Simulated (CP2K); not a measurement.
**CH4FGe (SMILES F[CH2][GeH2]) at PM6**

What is the vertical ionisation energy of CH4FGe at PM6? 

The results are computed with CP2K 2026.2.

3 further runs of the same task are left out: 2 that didn't finish, 1 set aside as unsound or not needed.

## (1) The structure to begin with

The species is CH4FGe (7 atoms), meant as a doublet with charge 0. SMILES: `F[CH2][GeH2]`. The shape comes from GFN2-xTB, which is rough for such elements, and wasn't checked as a minimum. This is one conformer, not always the lowest.

Bond lengths: F1–C2 1.375 Å, C2–Ge3 2.040 Å, C2–H4 1.090 Å, C2–H5 1.090 Å, Ge3–H6 1.556 Å, Ge3–H7 1.556 Å. Angles: F1–C2–Ge3 102.9°, F1–C2–H4 107.6°, F1–C2–H5 107.6°, Ge3–C2–H4 113.7°, Ge3–C2–H5 113.9°, C2–Ge3–H6 101.8°, C2–Ge3–H7 101.9°, H4–C2–H5 110.5°, H6–Ge3–H7 100.3°.

## (2) Energy and forces at PM6

Input file job.inp:

```
&global
   project_name job
   run_type ENERGY_FORCE
   print_level MEDIUM
&end global

&force_eval
   method QS
   &dft
      multiplicity 2
      uks T
      &qs
         method PM6
         eps_default 1.0E-10
         &se
            &coulomb
               cutoff [angstrom] 50
               rc_range [angstrom] 0
            &end coulomb
            &exchange
               cutoff [angstrom] 50
               rc_range [angstrom] 0
            &end exchange
         &end se
      &end qs
      ! cluster boundary conditions
      &poisson
         periodic NONE
         poisson_solver ANALYTIC
      &end poisson
      &scf
         scf_guess ATOMIC
         eps_scf 1.0E-06
         max_scf 150
         added_mos 2
         &diagonalization
            algorithm STANDARD
         &end diagonalization
         &mixing
            method DIRECT_P_MIXING
            alpha 0.4
         &end mixing
      &end scf
      ! extra output
      &print
         &moments
            periodic F
            reference COM
            max_moment 1
         &end moments
         &mo ON
            energies T
            occupation_numbers T
            ndigits 6
            &each
               qs_scf 0
            &end each
            add_last NUMERIC
         &end mo
         &hirshfeld OFF
         &end hirshfeld
      &end print
   &end dft
   &subsys
      &cell
         abc 19.5 18.7 18.5
         periodic NONE
      &end cell
      &coord
         F      8.721220     9.950595     7.976375
         C      8.905580     8.825945     8.746255
         Ge    10.478640     9.343385     9.937385
         H      9.120000     7.996915     8.072255
         H      7.979590     8.645085     9.292445
         H     10.001700    10.703085    10.523625
         H     11.520410     9.840135     8.894445
      &end coord
   &end subsys
   &print
      &forces ON
      &end forces
   &end print
&end force_eval
```

Command:

```console
OMP_NUM_THREADS=1 cp2k.psmp -i job.inp -o job.out
```

Log:

```text
CP2K| version string:                                       CP2K version 2026.2
[...]
 GLOBAL| Method name                                                        CP2K
[...]
 GLOBAL| Run type                                                   ENERGY_FORCE
[...]
                             - Atoms:                                          7
[...]
                             - Spherical basis functions:                     16
[...]
 Number of electrons:                                                         10
[...]
     1 P_Mix/Diag. 0.40E+00    0.0     0.35969779       -23.0250552779 -2.30E+01
[...]
    18 DIIS/Diag.  0.15E-06    0.0     0.00000021       -26.6859732465 -4.85E-12
  *** SCF run converged in    18 steps ***
  Core-core repulsion energy [eV]:                            862.55481108286733
  Core Hamiltonian energy [eV]:                             -1182.13647230867787
  Two-electron integral energy [eV]:                         -813.16120074044716
  Electronic energy [eV]:                                   -1588.71707267890156
  Total energy [eV]:                                         -726.16226159603411
  Atomic reference energy [eV]:                               726.16774659273733
  Heat of formation [kcal/mol]:                                 0.12648703885516
[...]
 SE_DIPOLE| Moment [Debye]         -0.24133881       0.22115850      -0.34342233
 SE_DIPOLE| Derivative [a.u.]       0.00000000       0.00000000       0.00000000
 ENERGY| Total FORCE_EVAL ( QS ) energy [hartree]            -26.685973246490732
 FORCES| Atomic forces [hartree/bohr]
 FORCES|   Atom     x               y               z               |f|
 FORCES|      1  2.40135981E-03 -5.02430192E-03  4.94168474E-03   7.44515862E-03
 FORCES|      2  1.88649303E-02  8.26987128E-03  1.32655368E-02   2.45000170E-02
 FORCES|      3 -2.33884618E-02  3.50881824E-02 -4.02460848E-02   5.82919208E-02
 FORCES|      4  1.74161076E-03 -3.84475139E-03 -1.82992432E-03   4.60042871E-03
 FORCES|      5 -2.76024753E-03 -1.04649158E-03  3.23865773E-03   4.38212448E-03
 FORCES|      6  3.46794674E-03 -1.77860449E-02  8.30049234E-03   1.99315885E-02
 FORCES|      7 -3.27138295E-04 -1.56564639E-02  1.23296375E-02   1.99311776E-02
 FORCES| Sum     4.16333634E-16 -2.49800181E-16  6.24500451E-17
 FORCES| Total atomic force                                       4.89524089E-16
[...]
```

Wall time 0.28 s (1 thread of Arm Neoverse V1, shared host).

## (3) The singlet cation, same level

Input file mol.inp:

```
&GLOBAL
    PROJECT mol
    RUN_TYPE ENERGY_FORCE
    PRINT_LEVEL MEDIUM
&END

&FORCE_EVAL
    METHOD Quickstep
    &DFT
        CHARGE 1
        # Quickstep
        &QS
            METHOD PM6
            EPS_DEFAULT 1.0E-10
            &SE
                &COULOMB
                    CUTOFF [angstrom] 50
                    RC_RANGE [angstrom] 0
                &END
                &EXCHANGE
                    CUTOFF [angstrom] 50
                    RC_RANGE [angstrom] 0
                &END
            &END
        &END
        # no periodic images
        &POISSON
            PERIODIC NONE
            POISSON_SOLVER ANALYTIC
        &END
        &SCF
            SCF_GUESS ATOMIC
            EPS_SCF 1.0E-06
            MAX_SCF 80
            ADDED_MOS 4
            &DIAGONALIZATION
                ALGORITHM STANDARD
            &END
            &MIXING
                METHOD DIRECT_P_MIXING
                ALPHA 0.4
            &END
        &END
        # extra output
        &PRINT
            &MOMENTS
                PERIODIC F
                REFERENCE COM
                MAX_MOMENT 1
            &END
            &MO ON
                ENERGIES T
                OCCUPATION_NUMBERS T
                NDIGITS 6
                &EACH
                    QS_SCF 0
                &END
                ADD_LAST NUMERIC
            &END
            &HIRSHFELD OFF
            &END
        &END
    &END
    # structure
    &SUBSYS
        # box in angstrom
        &CELL
            ABC 19.5 18.7 18.5
            PERIODIC NONE
        &END
        &COORD
            F      8.721220     9.950595     7.976375
            C      8.905580     8.825945     8.746255
            Ge    10.478640     9.343385     9.937385
            H      9.120000     7.996915     8.072255
            H      7.979590     8.645085     9.292445
            H     10.001700    10.703085    10.523625
            H     11.520410     9.840135     8.894445
        &END
    &END
    # extra output
    &PRINT
        &FORCES ON
        &END
    &END
&END
```

Command:

```console
OMP_NUM_THREADS=1 cp2k.psmp -i mol.inp -o mol.out
```

Log:

```text
CP2K| version string:                                       CP2K version 2026.2
[...]
 GLOBAL| Method name                                                        CP2K
[...]
 GLOBAL| Run type                                                   ENERGY_FORCE
[...]
                             - Atoms:                                          7
[...]
                             - Spherical basis functions:                     16
[...]
 Number of electrons:                                                         18
[...]
     1 P_Mix/Diag. 0.40E+00    0.0     0.71183390       -22.5346918785 -2.25E+01
[...]
    19 DIIS/Diag.  0.24E-06    0.0     0.00000051       -26.3726887214 -4.51E-12
  *** SCF run converged in    19 steps ***
  Core-core repulsion energy [eV]:                            862.55481108286733
  Core Hamiltonian energy [eV]:                             -1152.36571549439441
  Two-electron integral energy [eV]:                         -855.65290342987032
  Electronic energy [eV]:                                   -1580.19216720932968
  Total energy [eV]:                                         -717.63735612646235
  Atomic reference energy [eV]:                               726.16774659273733
  Heat of formation [kcal/mol]:                               196.71549295804269
[...]
 SE_DIPOLE| Moment [Debye]         -2.59401538       1.66501364      -3.30104028
 SE_DIPOLE| Derivative [a.u.]       0.00000000       0.00000000       0.00000000
 ENERGY| Total FORCE_EVAL ( QS ) energy [hartree]            -26.372688721362998
 FORCES| Atomic forces [hartree/bohr]
 FORCES|   Atom     x               y               z               |f|
 FORCES|      1  1.13486114E-02 -6.72541413E-03  1.41924015E-02   1.93764402E-02
 FORCES|      2  2.25176237E-02  3.52770587E-03  1.91561901E-02   2.97732716E-02
 FORCES|      3 -3.78102157E-02  6.03811926E-02 -6.70842625E-02   9.78560121E-02
 FORCES|      4  2.83965854E-05 -7.26820231E-03 -4.60629785E-03   8.60497246E-03
 FORCES|      5 -7.07500013E-03 -2.99103458E-03  3.25796644E-03   8.34363590E-03
 FORCES|      6  5.76675041E-03 -2.36005208E-02  1.72671203E-02   2.98059296E-02
 FORCES|      7  5.22383377E-03 -2.33237267E-02  1.78168819E-02   2.98115069E-02
 FORCES| Sum    -2.08166817E-17 -4.30211422E-16 -2.77555756E-17
 FORCES| Total atomic force                                       4.31608125E-16
[...]
```

Run time: 0.26 s. Hardware: 1 thread of Arm Neoverse V1, shared host.

## (4) What came out

Level: PM6.

```
                                                 quantity           value
                             doublet CH4FGe: total energy    -26.68597 Eh
                            doublet CH4FGe: dipole moment          0.47 D
       doublet CH4FGe: HOMO energy (highest over α and β)        -8.67 eV
        doublet CH4FGe: LUMO energy (lowest over α and β)        -2.39 eV
doublet CH4FGe: heat of formation at this unrelaxed shape    0.1 kcal/mol
                 doublet CH4FGe: largest force on an atom      2.997 eV/Å
                             singlet cation: total energy    -26.37269 Eh
                              singlet cation: HOMO energy       -16.20 eV
                              singlet cation: LUMO energy        -8.38 eV
                            singlet cation: HOMO–LUMO gap         7.82 eV
singlet cation: heat of formation at this unrelaxed shape  196.7 kcal/mol
                 singlet cation: largest force on an atom      5.032 eV/Å
       vertical ionisation energy (to the singlet cation)        8.525 eV
```

Removing an electron at fixed nuclei costs 8.52 eV (823 kJ/mol). The largest force (doublet CH4FGe) is 3.00 eV/Å: the shape isn't a stationary point for this species at this level. Only the singlet of the ionised species was computed; a triplet could lie lower.
